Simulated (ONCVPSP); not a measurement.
**Pseudopotential generation for Cm: ONCV, PBEsol**

Aim: build the potential from the settings below, then test how well it stands in for the atom: other configurations, scattering, ghost states and the plane-wave cutoff that it needs.

The numbers are computed with ONCVPSP 4.0.1 (PBEsol, scalar-relativistic, spin-unpolarised reference atom).

**1. Starting point**

Typed settings, in words:

* element: curium (Cm, Z = 96)
* type: optimised norm-conserving Vanderbilt (ONCV)
* frozen core: [Xe] 4f14 5d10
* valence charge: 18
* reference configuration: 5f7 6s2 6p6 6d1 7s2
* partial waves: 6s+7s: rc 1.90 bohr, ncon 3, nbas 7, qcut 5.4 1/bohr, 3 projectors, debl 2 Ha; 6p: rc 2.00 bohr, ncon 4, nbas 7, qcut 7.3 1/bohr, 2 projectors, debl 1.9 Ha; 6d: rc 2.65 bohr, ncon 4, nbas 8, qcut 3 1/bohr, 2 projectors, debl 2.4 Ha; 5f: rc 1.05 bohr, ncon 4, nbas 7, qcut 11.9 1/bohr, 1 projector
* local potential: polynomial inside 0.85 bohr (lpopt 5, dvloc0 3 Ha)
* core correction: Teter function, fcfact 5.25, rcfact 1.5

The outer shells as boxes (Hund's rule for the drawing; the calculation is spin-unpolarised):

```
[Xe] core
4f [↑↓][↑↓][↑↓][↑↓][↑↓][↑↓][↑↓]
5d [↑↓][↑↓][↑↓][↑↓][↑↓]
5f [↑ ][↑ ][↑ ][↑ ][↑ ][↑ ][↑ ]
6s [↑↓]
6p [↑↓][↑↓][↑↓]
6d [↑ ][  ][  ][  ][  ]
7s [↑↓]
```

**2. The generation run**

Cm.dat reads:

```
# ATOM AND REFERENCE CONFIGURATION
# atsym  z   nc   nv     iexc    psfile
  Cm 96.00   13    5  -116133      upf
#
#   n    l    f
    1    0    2.00
    2    0    2.00
    2    1    6.00
    3    0    2.00
    3    1    6.00
    3    2   10.00
    4    0    2.00
    4    1    6.00
    4    2   10.00
    4    3   14.00
    5    0    2.00
    5    1    6.00
    5    2   10.00
    5    3    7.00
    6    0    2.00
    6    1    6.00
    6    2    1.00
    7    0    2.00
#
# PSEUDOPOTENTIAL AND OPTIMIZATION
# lmax
    3
#
#   l,   rc,      ep,       ncon, nbas, qcut
    0    1.90    0.00    3    7    5.40
    1    2.00    0.00    4    7    7.30
    2    2.65    0.00    4    8    3.00
    3    1.05    0.00    4    7   11.90
#
# LOCAL POTENTIAL
# lloc, lpopt,  rc(5),   dvloc0
    4    5    0.85    3.00
#
# VANDERBILT-KLEINMAN-BYLANDER PROJECTORs
# l, nproj, debl
    0    3    2.00
    1    2    1.90
    2    2    2.40
    3    1    1.00
#
# MODEL CORE CHARGE
# icmod, fcfact, rcfact
    3    5.25    1.50
#
# LOG DERIVATIVE ANALYSIS
# epsh1, epsh2, depsh
   -4.00    5.00    0.02
#
# OUTPUT GRID
# rlmax, drl
    6.00    0.01
#
# TEST CONFIGURATIONS
# ncnf
    4
# nvcnf
#   n    l    f
    5
    5    3    7.00
    6    0    2.00
    6    1    6.00
    6    2    1.00
    7    0    1.00
#
    5
    5    3    7.00
    6    0    2.00
    6    1    6.00
    6    2    1.00
    7    0    0.00
#
    5
    5    3    7.00
    6    0    2.00
    6    1    6.00
    6    2    0.00
    7    0    0.00
#
    5
    5    3    7.00
    6    0    1.00
    6    1    6.00
    6    2    1.00
    7    0    2.00
#
```

On the command line:

```console
oncvpsp.x < Cm.dat > Cm.out
```

What the program wrote to Cm.out (without the consistency checks and plot data):

```text
ONCVPSP  (Optimized Norm-Conservinng Vanderbilt PSeudopotential)
scalar-relativistic version 4.0.1

#   n    l    f        energy (Ha)
    1    0    2.00    -4.7386389E+03
    2    0    2.00    -9.0082468E+02
    2    1    6.00    -7.3578305E+02
    3    0    2.00    -2.3064312E+02
    3    1    6.00    -1.8533992E+02
    3    2   10.00    -1.4882476E+02
    4    0    2.00    -6.0319173E+01
    4    1    6.00    -4.5560951E+01
    4    2   10.00    -3.1678579E+01
    4    3   14.00    -1.7284994E+01
    5    0    2.00    -1.3755407E+01
    5    1    6.00    -9.0914465E+00
    5    2   10.00    -4.4458757E+00
    5    3    7.00    -2.5019094E-01
    6    0    2.00    -2.0620076E+00
    6    1    6.00    -9.5460792E-01
    6    2    1.00    -7.4672933E-02
    7    0    2.00    -1.6750580E-01

Reference configufation results
  iterations    30
  all-electron total energy (Ha)   -3.12182394D+04

Begin loop to  construct optimized pseudo wave functions
and semi-local pseudopoentials for all angular momenta

   Wellstate for l =  0  n =  8
     eigenvalue =   1.8325
     asymptotic potential =   2.3325
     half-point radius =  3.3541

Calculating optimized projector #   1

 for l=   0

    Fraction of norm inside rc  0.897832
    Optimizing pswf for qcut=   5.40 a_B^-1,  ecut=  14.57 Ha
    Residual kinetic energy error=  6.77D-05 Ha

    Energy error per electron        Cutoff
         Ha          eV             Ha
         0.01000     0.27211        9.18
         0.00100     0.02721       11.83
         0.00010     0.00272       14.45
         0.00001     0.00027       43.89

Calculating optimized projector #   2

 for l=   0

    Fraction of norm inside rc  0.047043
    Optimizing pswf for qcut=   5.40 a_B^-1,  ecut=  14.57 Ha
    Residual kinetic energy error=  3.52D-05 Ha

    Energy error per electron        Cutoff
         Ha          eV             Ha
         0.01000     0.27211        7.34
         0.00100     0.02721       10.95
         0.00010     0.00272       13.59
         0.00001     0.00027       21.18

Calculating optimized projector #   3

 for l=   0

    Fraction of norm inside rc  0.119067
    Optimizing pswf for qcut=   5.40 a_B^-1,  ecut=  14.57 Ha
    Residual kinetic energy error=  4.24D-04 Ha

    Energy error per electron        Cutoff
         Ha          eV             Ha
         0.01000     0.27211       10.52
         0.00100     0.02721       13.55
         0.00010     0.00272       21.47
         0.00001     0.00027       37.37

   Wellstate for l =  1  n =  8
     eigenvalue =   0.9454
     asymptotic potential =   1.4454
     half-point radius =  5.2205

Calculating optimized projector #   1

 for l=   1

    Fraction of norm inside rc  0.748686
    Optimizing pswf for qcut=   7.31 a_B^-1,  ecut=  26.70 Ha
    Residual kinetic energy error=  2.35D-07 Ha

    Energy error per electron        Cutoff
         Ha          eV             Ha
         0.01000     0.27211       12.77
         0.00100     0.02721       17.06
         0.00010     0.00272       20.36
         0.00001     0.00027       22.85

Calculating optimized projector #   2

 for l=   1

    Fraction of norm inside rc  0.071107
    Optimizing pswf for qcut=   7.31 a_B^-1,  ecut=  26.70 Ha
    Residual kinetic energy error=  3.55D-07 Ha

    Energy error per electron        Cutoff
         Ha          eV             Ha
         0.01000     0.27211       11.31
         0.00100     0.02721       16.55
         0.00010     0.00272       20.38
         0.00001     0.00027       23.24

   Wellstate for l =  2  n =  8
     eigenvalue =   2.3253
     asymptotic potential =   2.8253
     half-point radius =  4.1446

Calculating optimized projector #   1

 for l=   2

    Fraction of norm inside rc  0.430554
    Optimizing pswf for qcut=   2.99 a_B^-1,  ecut=   4.48 Ha
    Residual kinetic energy error=  3.94D-03 Ha

    Energy error per electron        Cutoff
         Ha          eV             Ha
         0.01000     0.27211        3.79
         0.00100     0.02721        6.03
         0.00010     0.00272       27.29
         0.00001     0.00027       33.34

Calculating optimized projector #   2

 for l=   2

    Fraction of norm inside rc  0.231940
    Optimizing pswf for qcut=   2.99 a_B^-1,  ecut=   4.48 Ha
    Residual kinetic energy error=  1.47D-01 Ha

    Energy error per electron        Cutoff
         Ha          eV             Ha
         0.01000     0.27211        5.66
         0.00100     0.02721        8.35
         0.00010     0.00272       20.00
         0.00001     0.00027       31.45

Calculating optimized projector #   1

 for l=   3

    Fraction of norm inside rc  0.444955
    Optimizing pswf for qcut=  11.91 a_B^-1,  ecut=  70.95 Ha
    Residual kinetic energy error=  9.67D-04 Ha

    Energy error per electron        Cutoff
         Ha          eV             Ha
         0.01000     0.27211       57.67
         0.00100     0.02721       70.84
         0.00010     0.00272      163.52
         0.00001     0.00027      193.71

Construct Vanderbilt / Kleinmman-Bylander projectors

B matrix Hermiticity error, ll=   0
   1   2    2.1587E-04
   1   3   -6.4121E-04
   2   3    1.1280E-04

  Orthonormal projector coefficients  2.7552E+01  4.3853E+00  9.4879E-01

B matrix Hermiticity error, ll=   1
   1   2   -2.0629E-04

  Orthonormal projector coefficients  1.4555E+01  1.0964E+00

B matrix Hermiticity error, ll=   2
   1   2   -1.5364E-04

  Orthonormal projector coefficients  1.0447E+01  1.2787E+00

Model core correction analysis
  based on d2Exc/dn_idn_j

d2excae - all-electron derivatives

   -1.544534D-02   -1.515176D-02   -1.143398D-02   -3.949811D-03
   -1.999641D-03
   -1.515158D-02   -2.150663D-02   -1.718448D-02   -4.415216D-03
   -1.361337D-03
   -1.143378D-02   -1.718444D-02   -1.924202D-02   -8.980477D-03
   -3.326067D-03
   -3.949642D-03   -4.415182D-03   -8.980350D-03   -1.641645D-02
   -1.722133D-02
   -1.999370D-03   -1.361264D-03   -3.325633D-03   -1.721691D-02
   -2.357414D-02

d2excps - pseudofunction derivatives with no core correction

   -3.023497D-02   -2.492403D-02   -1.543521D-02   -4.473996D-03
   -2.845346D-03
   -2.492432D-02   -2.509177D-02   -1.894503D-02   -4.921044D-03
   -1.735928D-03
   -1.543524D-02   -1.894500D-02   -2.059083D-02   -9.334071D-03
   -3.469151D-03
   -4.473854D-03   -4.921020D-03   -9.333948D-03   -1.655188D-02
   -1.726103D-02
   -2.845132D-03   -1.735809D-03   -3.468715D-03   -1.725661D-02
   -2.360704D-02

rms 2nd derivative error    4.316090E-03

rmatch, rhocmatch    1.0514    9.9256

Teter function model core charge with specified parameters

d2excps - pseudofunction derivatives with core correction

   -1.671956D-02   -1.496998D-02   -1.104209D-02   -3.921487D-03
   -2.091974D-03
   -1.496995D-02   -1.634675D-02   -1.417615D-02   -4.257533D-03
   -1.194378D-03
   -1.104197D-02   -1.417604D-02   -1.715364D-02   -8.801411D-03
   -3.291133D-03
   -3.921323D-03   -4.257474D-03   -8.801262D-03   -1.646719D-02
   -1.725237D-02
   -2.091702D-03   -1.194296D-03   -3.290704D-03   -1.724795D-02
   -2.355775D-02

rms 2nd derivative error    1.432181E-03

Pseudoatom total energy  -96.726388

Diagnostic tests using Vanderbilt-Kleinman-Bylander pseudopotentials
  1 or more projectors used as specified by nproj input data

   l    rcore       rmatch      e in        delta e   norm test  slope test

   0   1.9009710   1.9586886  -2.0620076   0.0000402   1.0002078   1.0002255
   0   1.9009710   1.9586886  -0.1675058   0.0000027   1.0000391   1.0000399
   0   1.9009710   1.9586886   1.8324942   0.0000855   1.0003352   1.0003352

   1   2.0061219   2.0670321  -0.9546079  -0.0000035   1.0001118   1.0001237
   1   2.0061219   2.0670321   0.9453921   0.0000144   1.0003389   1.0003389

   2   2.6574335   2.7381190  -0.0746729  -0.0000020   0.9999743   0.9999296
   2   2.6574335   2.7381190   2.3253271   0.0000383   1.0001459   1.0001459

   3   1.0514180   1.0833413  -0.2501909   0.0001288   1.0000385   0.9999565

 Testing for bound ghosts
   n   l    E NL Schr. Eq   E Basis Diag.   E Cutoff

       0                      -15.808915     73.05  WARNING - GHOST(-)
   1   0       -2.061967       -2.062003     73.05
   2   0       -0.167503       -0.113812     73.05

       1                      -10.754758     55.37  WARNING - GHOST(-)
   2   1       -0.954611       -0.954567     55.37

   3   2       -0.074675       -0.070910     48.67

   4   3       -0.250062       -0.228635    194.50

 Testing for highly-localized positive-energy ghosts
       l    <radius>/rc     E Basis Diag.   E Cutoff

       0        0.618173        9.585866     73.05  WARNING - GHOST(+)

       2        0.200431        0.141892     48.67  WARNING - GHOST(+)

Test configuration 0

   n   l     f        eae           eps        diff
   1   0  2.0000-4738.63887211
   2   0  2.0000 -900.82468388
   2   1  6.0000 -735.78305226
   3   0  2.0000 -230.64311830
   3   1  6.0000 -185.33992419
   3   2 10.0000 -148.82475548
   4   0  2.0000  -60.31917349
   4   1  6.0000  -45.56095075
   4   2 10.0000  -31.67857939
   4   3 14.0000  -17.28499420
   5   0  2.0000  -13.75540701
   5   1  6.0000   -9.09144653
   5   2 10.0000   -4.44587573
   5   3  7.0000   -0.25019094   -0.25006215    1.29D-04
   6   0  2.0000   -2.06200765   -2.06196749    4.02D-05
   6   1  6.0000   -0.95460792   -0.95461145   -3.53D-06
   6   2  1.0000   -0.07467293   -0.07467491   -1.97D-06
   7   0  2.0000   -0.16750580   -0.16750308    2.72D-06

    Total energies and differences
      AE_ref= -3.12182394D+04  AE_tst= -3.12182394D+04  dif=  0.00D+00
      PS_ref= -9.67263877D+01  PS_tst= -9.67263877D+01  dif= -2.84D-14
      PSP excitation error=  2.84D-14

Test configuration 1

   n   l     f        eae           eps        diff
   1   0  2.0000-4738.87672024
   2   0  2.0000 -901.06152345
   2   1  6.0000 -736.01989973
   3   0  2.0000 -230.87962142
   3   1  6.0000 -185.57642766
   3   2 10.0000 -149.06123075
   4   0  2.0000  -60.55577193
   4   1  6.0000  -45.79755183
   4   2 10.0000  -31.91516258
   4   3 14.0000  -17.52154223
   5   0  2.0000  -13.99195052
   5   1  6.0000   -9.32802733
   5   2 10.0000   -4.68248798
   5   3  7.0000   -0.48667516   -0.48708608   -4.11D-04
   6   0  2.0000   -2.29928452   -2.29945593   -1.71D-04
   6   1  6.0000   -1.19158165   -1.19140743    1.74D-04
   6   2  1.0000   -0.28912143   -0.28903230    8.91D-05
   7   0  1.0000   -0.36441904   -0.36445067   -3.16D-05

    Total energies and differences
      AE_ref= -3.12182394D+04  AE_tst= -3.12179756D+04  dif=  2.64D-01
      PS_ref= -9.67263877D+01  PS_tst= -9.64624063D+01  dif=  2.64D-01
      PSP excitation error= -1.68D-04

Test configuration 2

   n   l     f        eae           eps        diff
   1   0  2.0000-4739.15247856
   2   0  2.0000 -901.33580099
   2   1  6.0000 -736.29419007
   3   0  2.0000 -231.15318463
   3   1  6.0000 -185.84998750
   3   2 10.0000 -149.33477541
   4   0  2.0000  -60.82945318
   4   1  6.0000  -46.07123568
   4   2 10.0000  -32.18882011
   4   3 14.0000  -17.79512761
   5   0  2.0000  -14.26549232
   5   1  6.0000   -9.60163690
   5   2 10.0000   -4.95619547
   5   3  7.0000   -0.75972138   -0.76087143   -1.15D-03
   6   0  2.0000   -2.57384479   -2.57426189   -4.17D-04
   6   1  6.0000   -1.46419433   -1.46379240    4.02D-04
   6   2  1.0000   -0.53293382   -0.53272298    2.11D-04

    Total energies and differences
      AE_ref= -3.12182394D+04  AE_tst= -3.12175049D+04  dif=  7.34D-01
      PS_ref= -9.67263877D+01  PS_tst= -9.59914314D+01  dif=  7.35D-01
      PSP excitation error= -4.99D-04

Test configuration 3

psatom: WARNING lschvkbb convergence error n,l,iter=   3   2   3
ea(ii),et,emin,emax -7.467491E-02 -8.214240E-02 -8.214240E-02 -8.214240E-02
run_config: WARNING for fully non-local PS atom, stg. 1
 WARNING no output for configuration 4

Test configuration 4

psatom: WARNING lschvkbb convergence error n,l,iter=   3   2  52
ea(ii),et,emin,emax -3.552228E-01 -3.631025E-01 -3.631025E-01 -3.631025E-01
run_config: WARNING for fully non-local PS atom, stg. 1
 WARNING no output for configuration 5
```

It took 9.7 s on 1 thread of Intel Xeon Platinum 8259CL at 2.50GHz, shared host.

Partial waves on a coarse radial grid (AE all-electron, PS pseudo):

| r (bohr) | 6s AE | 6s PS | 6d AE | 6d PS |
| --- | --- | --- | --- | --- |
| 0.132 | -0.1606 | 0.0790 | -0.0373 | 0.0010 |
| 0.265 | 0.3493 | 0.1709 | 0.1629 | 0.0068 |
| 0.398 | -0.3553 | 0.2829 | -0.0213 | 0.0196 |
| 0.530 | -0.5706 | 0.4145 | -0.2101 | 0.0403 |
| 0.663 | -0.2048 | 0.5600 | -0.2541 | 0.0709 |
| 0.795 | 0.3089 | 0.7029 | -0.1822 | 0.1121 |
| 0.928 | 0.7209 | 0.8277 | -0.0539 | 0.1634 |
| 1.060 | 0.9580 | 0.9163 | 0.0859 | 0.2217 |
| 1.193 | 1.0461 | 0.9596 | 0.2161 | 0.2854 |
| 1.325 | 1.0291 | 0.9543 | 0.3255 | 0.3515 |
| 1.458 | 0.9497 | 0.9050 | 0.4133 | 0.4180 |
| 1.590 | 0.8408 | 0.8223 | 0.4795 | 0.4793 |
| 1.723 | 0.7217 | 0.7177 | 0.5278 | 0.5310 |
| 1.855 | 0.6069 | 0.6067 | 0.5605 | 0.5678 |
| 1.988 | 0.5014 | 0.5013 | 0.5811 | 0.5894 |
| 2.120 | 0.4096 | 0.4095 | 0.5917 | 0.5978 |
| 2.252 | 0.3313 | 0.3313 | 0.5948 | 0.5977 |
| 2.385 | 0.2655 | 0.2655 | 0.5920 | 0.5928 |
| 2.518 | 0.2114 | 0.2114 | 0.5849 | 0.5850 |
| 2.650 | 0.1678 | 0.1678 | 0.5746 | 0.5747 |
| 2.782 | 0.1326 | 0.1326 | 0.5621 | 0.5621 |
| 2.915 | 0.1043 | 0.1043 | 0.5477 | 0.5477 |
| 3.048 | 0.0818 | 0.0817 | 0.5322 | 0.5322 |
| 3.180 | 0.0641 | 0.0641 | 0.5160 | 0.5160 |
| 3.312 | 0.0501 | 0.0501 | 0.4993 | 0.4993 |
| 3.445 | 0.0390 | 0.0390 | 0.4822 | 0.4822 |

Densities times 4π (e/bohr³); a dash where the program caps the true core:

| r (bohr) | pseudo valence | true core | model core |
| --- | --- | --- | --- |
| 0.132 | 0.801 | – | 50.97 |
| 0.398 | 4.666 | – | 42.56 |
| 0.663 | 13.36 | – | 29.51 |
| 0.928 | 11.36 | 21.65 | 16.74 |
| 1.193 | 7.831 | 3.888 | 7.576 |
| 1.458 | 4.849 | 0.643 | 2.61 |
| 1.723 | 2.663 | 0.1053 | 0.6249 |
| 1.988 | 1.371 | 0.01742 | 0.08325 |
| 2.252 | 0.7191 | 0.002943 | 0.002259 |
| 2.518 | 0.4006 | 0.0004971 | 0.0008297 |
| 2.782 | 0.2444 | 8.649e-05 | 0.0007205 |
| 3.048 | 0.1608 | 1.504e-05 | 4.117e-05 |
| 3.312 | 0.1125 | 2.677e-06 | 3.206e-05 |

**3. The configuration tests of the same run**

2 tests gave no usable energy difference (5f7 6s2 6p6 6d0 7s0; 5f7 6s1 6p6 6d1 7s2).

The tests as a table, with energies relative to 5f7 6s2 6p6 6d1 7s2.

```tsv
valence configuration	charge	ΔE all-electron (eV)	error AE − PS (meV)
5f7 6s2 6p6 6d1 7s1	+1	7.179	-4.6
5f7 6s2 6p6 6d1 7s0	+2	19.986	-14
```

**4. Logarithmic derivatives**

Taken from the files of the generation run. The phase is arctan(r·R′/R) of the radial function R, unwrapped, with energies in Ha. A pole is an energy at which the radial function vanishes at the test radius. The pseudo phase is shifted by a multiple of π to meet the all-electron one at the reference energy. Levels narrower than the energy grid can be missing from the poles. The last column is the largest difference on the grid between −0.5 and +0.5 Ha.

```tsv
channel	radius (bohr)	reference (Ha)	poles AE	poles PS	window around the reference with phases within 0.05 rad (Ha)	largest difference near zero (rad)
s	1.92	-0.17	-1.44	-1.44	the whole range	0.000
p	2.03	-0.95	0.03	0.03	the whole range	0.000
d	2.69	-0.07	0.64, 4.50	0.14, 0.64, 4.48	below 0.1	3.141
f	1.06	-0.25	4.46	4.41	the whole range	0.000
```

Phases (rad) along the scan:

| E (Ha) | d AE | d PS | s AE | s PS |
| --- | --- | --- | --- | --- |
| -3.98 | 1.415 | 1.415 | 1.201 | 1.201 |
| -3.50 | 1.402 | 1.402 | 1.084 | 1.084 |
| -3.02 | 1.385 | 1.385 | 0.764 | 0.764 |
| -2.54 | 1.363 | 1.363 | -0.481 | -0.481 |
| -2.06 | 1.330 | 1.330 | -1.313 | -1.313 |
| -1.58 | 1.278 | 1.278 | -1.534 | -1.534 |
| -1.10 | 1.173 | 1.173 | -1.642 | -1.642 |
| -0.62 | 0.843 | 0.842 | -1.721 | -1.721 |
| -0.14 | -0.782 | -0.782 | -1.800 | -1.800 |
| 0.34 | -1.443 | -4.585 | -1.901 | -1.901 |
| 0.82 | -1.628 | -4.769 | -2.063 | -2.063 |
| 1.30 | -1.783 | -4.924 | -2.401 | -2.401 |
| 1.78 | -2.139 | -5.281 | -3.169 | -3.168 |
| 2.26 | -3.778 | -6.919 | -3.936 | -3.936 |
| 2.74 | -4.416 | -7.558 | -4.272 | -4.272 |
| 3.22 | -4.568 | -7.710 | -4.427 | -4.427 |
| 3.70 | -4.640 | -7.782 | -4.514 | -4.514 |
| 4.18 | -4.687 | -7.829 | -4.571 | -4.571 |
| 4.66 | -4.725 | -7.869 | -4.612 | -4.612 |

**5. Convergence and ghost test**

Read off the output, the cutoffs (Ha) at which the residual kinetic energy of the hardest occupied pseudo-wave falls to 1 and 0.1 mHa per electron: 71 Ha and 164 Ha.

The program's own ghost test: GHOST(-) flagged for s at -430.2 eV, p at -292.7 eV; GHOST(+) flagged for s at 260.8 eV, d at 3.9 eV.

Cutoff (Ha) at which the first wave of each channel reaches a given error (Ha per electron):

| error | s | p | d | f |
| --- | --- | --- | --- | --- |
| 1.0e-02 | 9.2 | 12.8 | 3.8 | 57.7 |
| 3.2e-03 | 10.7 | 15.1 | 4.7 | 64.2 |
| 1.0e-03 | 11.8 | 17.1 | 6.0 | 70.8 |
| 3.2e-04 | 13.1 | 18.8 | 15.1 | 106.1 |
| 1.0e-04 | 14.5 | 20.4 | 27.3 | 163.5 |
| 3.2e-05 | 26.4 | 21.7 | 31.0 | 180.3 |
| 1.0e-05 | 43.9 | 22.9 | 33.3 | 193.7 |

**6. What came out**

| quantity | value |
| --- | --- |
| cutoffs for 1 and 0.1 mHa per electron, occupied waves | 71 Ha and 164 Ha |
| bound ghosts | s at -430.18 eV, p at -292.65 eV |
| GHOST(+) flags | s at 261 eV, d at 4 eV |
| largest test error (AE − PS) | -14 meV, for 5f7 6s2 6p6 6d1 7s0 (2 tests unsolved) |
| largest phase difference near zero energy, channels read | 3.141 rad |
| rms error of d²Exc/dn², without and with the model core | 4.32 and 1.43 mHa |

It has a bound ghost (s, p), a state that the atom doesn't have, and that rules the file out. The worst unpolarised test, 5f7 6s2 6p6 6d1 7s0, is off by 14 meV on 20.0 eV; by total energies transferability rates as good where solved. Atomic tests can pass in spite of a ghost, since they solve only for the levels asked. Of the tests 2 gave no usable energy difference, which is a warning in itself. By its cutoff, 71 Ha for the looser tolerance, it is very hard. At the looser tolerance the 5f wave is the slowest; 6p needs 17 Ha. Of the channels read, d scatters worst near zero energy, by up to 3.14 rad. A step near π is an extra or missing state, not a misfit of shape. The pseudo curves have a pole with no partner nearby in the atom's: d at 0.14 Ha. At positive energy that is a spurious or a displaced resonance. The program also flags highly localised states, GHOST(+) (s, d).
